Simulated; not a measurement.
**Palladium, hcp: r²SCAN0 at the r²SCAN geometry**

How do the levels and moments change when part of the exchange is made exact, and what does it cost? The geometry was relaxed under r²SCAN beforehand and is kept. Exact exchange is dear, so the k-mesh is coarse, and r²SCAN is run on the same mesh for comparison.

Computed with an electronic-structure code (DFT, plane waves (500 eV) with PBE-made PAW files, scalar-relativistic; functionals as named at each step, unless a step says otherwise).

### Step 1. Starting point

Symmetry: P6_3/mmc, No. 194, hexagonal system. The conventional cell has a = 2.748 Å, b = 2.748 Å, c = 4.599 Å, α = 90.00°, β = 90.00°, γ = 120.00°. Pd (site symmetry -6m2) is surrounded by 12 Pd at 2.75 to 2.79 Å.

As a file:

```cif
data_structure
_symmetry_space_group_name_H-M 'P6_3/mmc'
_symmetry_Int_Tables_number 194
_cell_length_a 2.7484
_cell_length_b 2.7484
_cell_length_c 4.5985
_cell_angle_alpha 90.000
_cell_angle_beta 90.000
_cell_angle_gamma 120.000
_cell_volume 30.08
loop_
_atom_site_label
_atom_site_type_symbol
_atom_site_symmetry_multiplicity
_atom_site_Wyckoff_symbol
_atom_site_fract_x
_atom_site_fract_y
_atom_site_fract_z
_atom_site_occupancy
Pd1 Pd 2 c 0.33333 0.66667 0.25000 1
```

Starting moments (μB): +0.44 ×2.

### Step 2. r²SCAN, coarse mesh

The run with r²SCAN.

input.yaml

```yaml
crystal:
  lattice:
    - [2.7484279444, 0.0, 0.0]
    - [-1.3742139722, 2.3802084204, 0.0]
    - [0.0, 0.0, 4.5985089887]
  atoms:
    - { symbol: Pd, position: [0.3333333333, 0.6666666667, 0.25], spin: 0.44 }
    - { symbol: Pd, position: [0.6666666667, 0.3333333333, 0.75], spin: 0.44 }
hamiltonian:
  xc: r2scan
  pseudopotentials:
    kind: paw
    paw:
      Pd: "pseudopotentials/Pd.paw"
basis:
  ecutwfc: 500
  fft_grid_basis: typed
kpoints:
  mp_grid: { grid: [7, 7, 4], shift: [0, 0, 0] }
magnetization:
  spin_polarized: true
scf:
  occupations: { method: fermi_dirac, width: 0.1 }
```

Started as:

```
$ dft run input.yaml --threads 4 --pin off --max-ram 8192MiB --backend cpu --events-out ev --progress --plain --runs-dir out
```

The log of the run, shortened:

```text
Warning: RAYON_NUM_THREADS=4 ignored (pool sized by the plan → 4); use --threads N
[...]
Pseudopotentials: kind: paw
Pseudopotential: Pd, paw, valence charge 18, recommended cutoff 500 eV (meta_gga), <dir>
Functional definition: r2SCAN
[...]
Crystal: 2 atoms, lattice volume = 30.083 Å³
Basis set: ecut = 500 eV, 749 PW (Γ), exchange–correlation on 96×96×144 points (64 copies of the dense FFT grid, shifted against one another)
Bands: 23, of which v1, the nominal top of the filled ones, is band 18 counted from 1 (17 counted from 0)
Symmetry: 24 space group operations
Space group: P63/mmc (ITA 194), of the structure as read, at distance tolerance 3.1e-5 Å
Magnetic group: BNS 194.263 (UNI 1493), of the structure as read, at distance tolerance 3.1e-5 Å
k-points: 24 of 196
[...]
Starting moments: Σ|m| = 0.88 μB on 2 of 2 sites
[...]
SCF iter   1: F=—  HF=-13972.645218 eV  |F-HF|=—  |Δ(HF+E_count)|=         —  Δρ=6.52e-2 (↑6.52e-2 ↓6.24e-2)  dr2=4.95e0  dr2_τ=2.33e-2  dr2_m=7.62e-3  M=0.774 μB ∫|m|=0.795 μB  β_m=0.30  ethr=3.10e-3  ⟨swp⟩=5.0  Hψ=4465  notcnv=0
[...]
spin=Collinear: Kerker preconditioning applied to the charge; magnetization (m = ρ↑ − ρ↓) channel mixes plain (no charge-response kernel on spin).
[...]
spin-set hold released at iteration 2 (site moments show no strong build): the magnetisation degrees of freedom join the quasi-Newton model from the next iteration; the mixer history was kept
[...]
SCF iter  14: F=-13971.509577 eV  HF=-13971.509577 eV  |F-HF|=4.87e-8  |Δ(HF+E_count)|=   6.09e-8  Δρ=3.78e-6 (↑3.78e-6 ↓3.49e-6)  dr2=5.98e-9  dr2_τ=2.75e-10  dr2_m=2.24e-10  M=0.689 μB ∫|m|=0.776 μB  ethr=1.89e-10  ⟨swp⟩=2.0  Hψ=2188  notcnv=0
[...]
this state was not tested for a lower state beside it, because the mixer in use, unlike msr1, does not test its closes by its own steps (another_mixer; see scf.mixing.algorithm and scf.lower_state_search)
SCF converged after 14 iterations
Magnetization: 0.6894 μB (18.3447 up, 17.6553 down)
Absolute magnetization: 0.7762 μB (∫|ρ↑−ρ↓|, with the PAW one-centre terms)
Spin contamination: 0.0040 ħ² per cell (⟨S²⟩ above its minimum at these occupations)
Per-site moments (μB) at R_I (Å): [(0.36471233605786635, 1.1337265270837085), (0.3647123360578659, 1.1337265270837085)]
Free energy (F): -13971.509577 eV
[...]
E sigma→0 (E₀):  -13971.460587 eV
Entropy (-TS):   -0.097980 eV (-48.990 meV/atom)
Fermi energy:    19.195397 eV
[...]
```

It took 2.2 s on 4 threads of Arm Neoverse V1, shared host; peak memory 0.34 GiB.

### Step 3. r²SCAN0 on the coarse mesh

The run with r²SCAN0.

input.yaml: that of step 2 with these lines changed.

```diff
@@ -9,3 +9,3 @@
 hamiltonian:
-  xc: r2scan
+  xc: r2scan0
   pseudopotentials:
```

Started as:

```
$ dft run input.yaml --threads 4 --pin off --max-ram 8192MiB --backend cpu --events-out ev --progress --plain --runs-dir out
```

The log of the run, shortened:

```text
Warning: RAYON_NUM_THREADS=4 ignored (pool sized by the plan → 4); use --threads N
[...]
[... 2 set-up lines as earlier in the session ...]
Functional definition: r2SCAN0
[...]
Crystal: 2 atoms, lattice volume = 30.083 Å³
Basis set: ecut = 500 eV, 749 PW (Γ), exchange–correlation on 96×96×144 points (64 copies of the dense FFT grid, shifted against one another)
Bands: 23, of which v1, the nominal top of the filled ones, is band 18 counted from 1 (17 counted from 0)
[... 2 set-up lines as earlier in the session ...]
Magnetic group: BNS 194.263 (UNI 1493), of the structure as read, at distance tolerance 3.1e-5 Å
k-points: 24 of 196
[...]
Starting moments: Σ|m| = 0.88 μB on 2 of 2 sites
[...]
Magnetization: 0.7604 μB (18.3802 up, 17.6198 down)
Absolute magnetization: 1.0288 μB (∫|ρ↑−ρ↓|, with the PAW one-centre terms)
Spin contamination: 0.0236 ħ² per cell (⟨S²⟩ above its minimum at these occupations)
Per-site moments (μB) at R_I (Å): [(0.4377713178910268, 1.1337265270837085), (0.4377713178910268, 1.1337265270837085)]
Free energy (F): -13969.002653 eV
Frozen-core exchange: fock
[...]
E sigma→0 (E₀):  -13968.992717 eV
Entropy (-TS):   -0.019871 eV (-9.936 meV/atom)
Fermi energy:    18.913188 eV
[...]
--- Band table (eV; the first three rows and the last of 48) ---
  k-point 0 ↑: bands = ["-72.1019", "-72.0503", "-36.0478", "-35.8098", "-35.8098", "-35.7407", "-35.7407", "-35.6172", "10.9872", "11.9992", "14.1775", "14.4299", "14.4299", "14.7961", "14.7961", "15.6651", "15.6651", "17.2999", "17.2999", "20.6322", "27.1563"]
[...]
  guard bands above this table: 2 of the run's 23 bands, where the rule asks 3: the bands that hold charge and the lowest empty level above them stay in the table. The solve was not asked for them (output.publish_guard_bands: true or output.eigenvalues: true publishes all)
```

Run time: 21 s. Hardware: 4 threads of Arm Neoverse V1, shared host; peak memory 1.1 GiB.

### Step 4. The functionals compared

```tsv
functional	gap on the mesh	Fermi energy (eV)	magnetic state	SCF cycles	exchange loops	CPU time
r²SCAN	none (levels filled in part)	19.195	ferromagnetic, up to 0.36 μB per atom	14	-	7.7 s
r²SCAN0	none (levels filled in part)	18.913	ferromagnetic, up to 0.44 μB per atom	34	4	76 s
```

### Step 5. Summary of results

```
                             quantity                                  value
                          r²SCAN: gap           none (levels filled in part)
               r²SCAN: magnetic state  ferromagnetic, up to 0.36 μB per atom
                         r²SCAN0: gap           none (levels filled in part)
              r²SCAN0: magnetic state  ferromagnetic, up to 0.44 μB per atom
  r²SCAN0: SCF cycles, exchange loops                                  34, 4
r²SCAN0: CPU time over that of r²SCAN                                    9.8
```

What this shows: Neither r²SCAN nor r²SCAN0 shows a clean gap on this mesh. Moments change from 0.36 μB to 0.44 μB at most. The hybrid took 9.8 times as much CPU time as r²SCAN on the same settings. The exchange operator of r²SCAN0 was renewed in 4 outer loops. Absolute energies differ from functional to functional, by eV per atom at times, and say nothing by themselves.
